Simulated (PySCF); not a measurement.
# C₄H₈Se: runs on many settings

Aim: see how C₄H₈Se (`C=C(C)C[SeH]`) answers to the choice of functional, basis, grid and SCF options, and what happens with inputs that are wrong on purpose.

The runs use PySCF 2.14.0, with density-fitted response routines of our own; the level of theory stands in each step. All values are computed, except where a source is named. Atoms count from 0, in the outputs and in this text.

## 1. The molecule as given

13 atoms, charge 0, multiplicity 1; geometry from: GFN2-xTB.

Bonds of the start (Å): C0–C1 1.33, C1–C2 1.50, C1–C3 1.49, C3–Se4 1.99, C0–H5 1.08, C0–H6 1.08, C2–H7 1.09, C2–H8 1.09, C2–H9 1.09, C3–H10 1.09, C3–H11 1.09, Se4–H12 1.44.

## 2. NMR shieldings: PBE0/pcSseg-1

Job settings and geometry (Å):

```
{"job": {"kind": "nmr", "xc": "PBE0", "basis": "pcSseg-1"}, "charge": 0, "multiplicity": 1}
C     -0.727227     0.969203     1.043658
C     -0.331458     0.212432     0.029971
C     -1.114386    -0.957396    -0.474814
C      0.957209     0.470906    -0.669611
Se     2.365320    -0.832322    -0.126004
H     -1.656724     0.789463     1.555583
H     -0.142150     1.804016     1.391840
H     -0.482305    -1.845926    -0.481489
H     -1.442910    -0.775959    -1.497978
H     -1.985369    -1.146304     0.145933
H      0.873091     0.324473    -1.748081
H      1.355515     1.463743    -0.460366
H      2.327006    -0.475843     1.273630
```

Level: GIAO PBE0/pcSseg-1 NMR shielding, non-relativistic, gas phase.

Started as:

```sh
$ OMP_NUM_THREADS=1 python probes_run.py task.json out
```

One launch serves the whole session: the jobs run in the order shown.

Log:

```text
coarse grid: 47832 points
cycle   1  E = -2557.9749367450  dE = -6.029e-01  |g| = 7.232e-01  |ddm| = 3.251e+00
cycle   2  E = -2557.9788991124  dE = -3.962e-03  |g| = 4.873e-01  |ddm| = 6.300e-01
cycle   3  E = -2558.0113506869  dE = -3.245e-02  |g| = 1.211e-01  |ddm| = 4.388e-01
cycle   4  E = -2558.0147601837  dE = -3.409e-03  |g| = 3.047e-02  |ddm| = 1.568e-01
cycle   5  E = -2558.0150141417  dE = -2.540e-04  |g| = 9.921e-03  |ddm| = 3.867e-02
cycle   6  E = -2558.0150377502  dE = -2.361e-05  |g| = 2.195e-03  |ddm| = 9.955e-03
cycle   7  E = -2558.0150388703  dE = -1.120e-06  |g| = 9.004e-04  |ddm| = 2.655e-03
final grid: 100888 points
cycle   8  E = -2558.0150239943  dE =  2.133e-07  |g| = 1.372e-03  |ddm| = 2.591e-03
cycle   9  E = -2558.0150231387  dE =  8.556e-07  |g| = 2.278e-03  |ddm| = 2.962e-03
cycle  10  E = -2558.0150244538  dE = -1.315e-06  |g| = 1.805e-04  |ddm| = 1.924e-03
cycle  11  E = -2558.0150244618  dE = -7.999e-09  |g| = 1.546e-05  |ddm| = 1.559e-04
cycle  12  E = -2558.0150244618  dE = -6.457e-11  |g| = 5.356e-06  |ddm| = 2.112e-05
converged SCF energy = -2558.0150244618

GIAO shielding tensors (ppm)
atom      isotropic    diamagn.    paramagn.     s11        s22        s33       span
  0 C       69.270     253.216    -183.946    -31.447     94.651    144.607    176.054
  1 C       30.675     260.742    -230.067    -94.382     25.691    160.715    255.097
  2 C      163.823     246.329     -82.506    145.538    158.627    187.304     41.767
  3 C      149.139     245.718     -96.580    131.541    145.123    170.751     39.210
  4 Se    1699.240    2998.548   -1299.308   1230.378   1536.138   2331.203   1100.825
  5 H       26.675      31.401      -4.726     23.815     25.128     31.082      7.266
  6 H       26.574      31.824      -5.251     22.965     25.201     31.555      8.590
  7 H       28.847      29.175      -0.328     23.453     30.760     32.328      8.875
  8 H       30.053      29.065       0.988     26.131     27.899     36.131     10.000
  9 H       29.976      30.088      -0.112     25.994     28.314     35.619      9.625
 10 H       29.345      29.940      -0.595     24.633     27.600     35.803     11.170
 11 H       27.826      30.525      -2.699     21.502     27.153     34.823     13.321
 12 H       29.962      30.445      -0.483     21.364     26.911     41.612     20.249
```

It took 15 s on 1 thread of AMD EPYC 9R14, shared host; peak memory 0.68 GiB.

Shifts follow as δ = σ(reference) − σ, with reference shieldings (ppm) from runs at the same level and on the same kind of geometry: ¹H TMS 31.72, ¹³C TMS 186.9, ⁷⁷Se Me2Se 1758. The references are single molecules in the gas phase. Atoms listed in one row are averaged.

```csv
atoms,environment,σ (ppm),δ (ppm)
C1,fully substituted alkene carbon,30.7,156.3
C0,terminal =CH2 carbon,69.3,117.7
C3,allylic sp3 CH2 bonded to Se,149.1,37.8
C2,allylic methyl carbon,163.8,23.1
H6,hydrogen on a terminal =CH2 carbon,26.57,5.14
H5,hydrogen on a terminal =CH2 carbon,26.67,5.04
"H10, H11",hydrogen on an allylic sp3 CH2 bonded to Se,28.59,3.13
"H7, H8, H9",hydrogen on an allylic methyl carbon,29.63,2.09
H12,hydrogen on a selenium bonded to C,29.96,1.75
Se4,"selenium bonded to C, H",1699,59
```

Charges from the same density, by scheme (e):

```csv
atoms,Mulliken,IAO,Hirshfeld,ESP fit
C0,-0.05,-0.34,-0.12,-0.63
C1,-0.42,0.03,0.01,0.29
C2,-0.14,-0.43,-0.12,-0.32
C3,-0.21,-0.35,-0.08,-0.49
Se4,-0.17,-0.02,-0.01,-0.21
```

Mayer bond orders: C0–C1 1.95, C1–C2 1.04, C1–C3 1.02, C3–Se4 1.02.

Orbitals, density, ELF and potential are computed afterwards from the orbital file.

Frontier orbitals at PBE0/pcSseg-1, with the share of their density that lies nearest to each atom:

```csv
orbital,energy (eV),lies on
HOMO,-6.52,Se4 77 %; H12 10 %
LUMO,-0.33,"Se4 29 %; C0, C1 about 17 % each; C3 11 %"
```

ELF in a plane through or near 4 of the atoms.

Values, 10 rows by 14 columns:
```
0.00 0.00 0.00 0.00 0.00 0.00 0.00 0.00 0.00 0.00 0.00 0.00 0.00 0.00
0.00 0.00 0.00 0.00 0.00 0.00 0.02 0.01 0.00 0.00 0.00 0.00 0.00 0.00
0.00 0.00 0.00 0.00 0.01 0.70 0.99 0.87 0.24 0.82 0.39 0.00 0.00 0.00
0.00 0.00 0.00 0.00 0.00 0.14 0.91 0.45 0.64 0.98 0.82 0.01 0.00 0.00
0.00 0.01 0.06 0.03 0.11 0.17 0.29 0.78 0.67 0.04 0.03 0.03 0.00 0.00
0.00 0.50 0.78 0.67 0.64 0.76 0.79 0.55 0.94 0.59 0.91 0.74 0.01 0.00
0.01 0.70 0.91 0.80 0.48 0.49 0.13 0.10 0.62 0.69 0.35 0.06 0.00 0.00
0.00 0.13 0.57 0.56 0.35 0.18 0.03 0.03 0.19 0.12 0.06 0.00 0.00 0.00
0.00 0.00 0.00 0.02 0.02 0.01 0.00 0.00 0.00 0.00 0.00 0.00 0.00 0.00
0.00 0.00 0.00 0.00 0.00 0.00 0.00 0.00 0.00 0.00 0.00 0.00 0.00 0.00
```
The map spans 9.6 Å across and 9.7 Å up, centred on the molecule. Atoms in the plane (x, y in Å): C0 (0.5, 1.5), C1 (0.3, 0.2), C2 (1.3, -0.8), H6 (-0.3, 2.3).

On the surface of density 0.002 e/bohr³ the electrostatic potential runs from -0.92 V near Se4 to 0.92 V near H10.

## 3. Ultraviolet spectrum: PBE0/def2-SVPD

The job, as its differences from that of step 2:

```diff
@@ -1,2 +1,2 @@
-{"job": {"kind": "nmr", "xc": "PBE0", "basis": "pcSseg-1"}, "charge": 0, "multiplicity": 1}
+{"job": {"kind": "uv", "xc": "PBE0", "basis": "def2-SVPD", "nstates": 6, "ntriplets": 2}, "charge": 0, "multiplicity": 1}
 C     -0.727227     0.969203     1.043658
```

Method: TDDFT PBE0/def2-SVPD, vertical, gas phase, core orbitals frozen in the response.

Log:

```text
coarse grid: 47832 points
cycle   1  E = -2557.8657867694  dE = -5.252e-01  |g| = 3.313e-01  |ddm| = 5.469e+00
cycle   2  E = -2557.8682201863  dE = -2.433e-03  |g| = 3.182e-01  |ddm| = 1.215e+00
cycle   3  E = -2557.8955908751  dE = -2.737e-02  |g| = 3.862e-02  |ddm| = 5.680e-01
cycle   4  E = -2557.8959713135  dE = -3.804e-04  |g| = 1.851e-02  |ddm| = 9.596e-02
cycle   5  E = -2557.8960629430  dE = -9.163e-05  |g| = 6.943e-03  |ddm| = 3.862e-02
cycle   6  E = -2557.8960729947  dE = -1.005e-05  |g| = 2.240e-03  |ddm| = 1.424e-02
cycle   7  E = -2557.8960742255  dE = -1.231e-06  |g| = 2.563e-04  |ddm| = 3.598e-03
final grid: 100888 points
cycle   8  E = -2557.8960637023  dE = -1.029e-07  |g| = 3.480e-04  |ddm| = 1.243e-02
cycle   9  E = -2557.8960636549  dE =  4.738e-08  |g| = 5.465e-04  |ddm| = 1.586e-03
cycle  10  E = -2557.8960637335  dE = -7.854e-08  |g| = 5.346e-05  |ddm| = 8.313e-04
cycle  11  E = -2557.8960637342  dE = -6.962e-10  |g| = 1.345e-05  |ddm| = 1.062e-04
converged SCF energy = -2557.8960637342

Static polarisability (au): isotropic 79.475, principal 66.108 76.085 96.232

Singlet excitations
state   eV       nm        f      main configurations
  1   4.5966    269.7   0.00315   H->L 0.94
  2   5.4638    226.9   0.04041   H->L+1 0.91
  3   5.9317    209.0   0.05950   H-1->L 0.53, H->L+2 0.38
  4   6.0102    206.3   0.09694   H->L+2 0.58, H-1->L 0.28
  5   6.5718    188.7   0.21249   H-1->L+1 0.78, H-1->L 0.10
  6   6.7011    185.0   0.00914   H->L+4 0.88

Triplet excitations (Tamm-Dancoff, eV): 4.0089 4.2151
```

It took 17 s on 1 thread of AMD EPYC 9R14, shared host; peak memory 0.71 GiB.

Frontier orbitals and where they lie:

```csv
orbital,eV,atoms
HOMO−3,-10.08,"C2 22 %, C1 20 %, C0 15 %"
HOMO−2,-9.38,"Se4 46 %, C3 18 %, C1 9 %"
HOMO−1,-7.27,"C0 34 %, C1 28 %, Se4 14 %"
HOMO,-6.56,"Se4 76 %, C3 8 %, H12 6 %"
LUMO,-0.52,"Se4 39 %, C0 16 %, C1 15 %"
LUMO+1,0.21,"Se4 42 %, H12 13 %, C0 10 %"
LUMO+2,0.58,"Se4 51 %, C1 9 %, H12 9 %"
```

With each of the 6 states as a Gaussian band of 0.4 eV half-width at 1/e, the curve within the window shown has maxima at 190 nm (ε 9,800) L/(mol cm). Beyond the last state computed it falls off for lack of states. The curve at chosen wavelengths:

| nm | ε (L/mol/cm) |
| --- | --- |
| 177 | 2940 |
| 182 | 6492 |
| 188 | 9559 |
| 193 | 9602 |
| 198 | 8707 |
| 204 | 7972 |
| 209 | 7262 |
| 214 | 6068 |
| 220 | 4399 |
| 225 | 3222 |
| 230 | 2314 |
| 236 | 1485 |
| 241 | 963 |
| 246 | 592 |
| 251 | 360 |
| 257 | 220 |
| 262 | 171 |
| 267 | 150 |
| 273 | 133 |
| 278 | 116 |
| 283 | 96 |
| 289 | 71 |
| 294 | 52 |
| 299 | 36 |
| 305 | 22 |
| 310 | 14 |

Leading natural transition orbitals of singlet state 5: the hole lies on C0 35 %; C1 25 %; Se4 14 %; the particle on H12 28 %; Se4 25 %; H6, H10, H11 about 7 % each.

Leading natural transition orbitals of singlet state 1: the hole lies on Se4 77 %; H12 11 %; the particle on Se4 38 %; H12 14 %; C3 13 %.

Further results of this job:

```csv
property,computed
dipole moment (D),1.22
polarisability (Å³),11.78
HOMO–LUMO gap (eV),6.04
−ε(HOMO) (eV),6.56
```

(Part 1 of 2 ends here.)
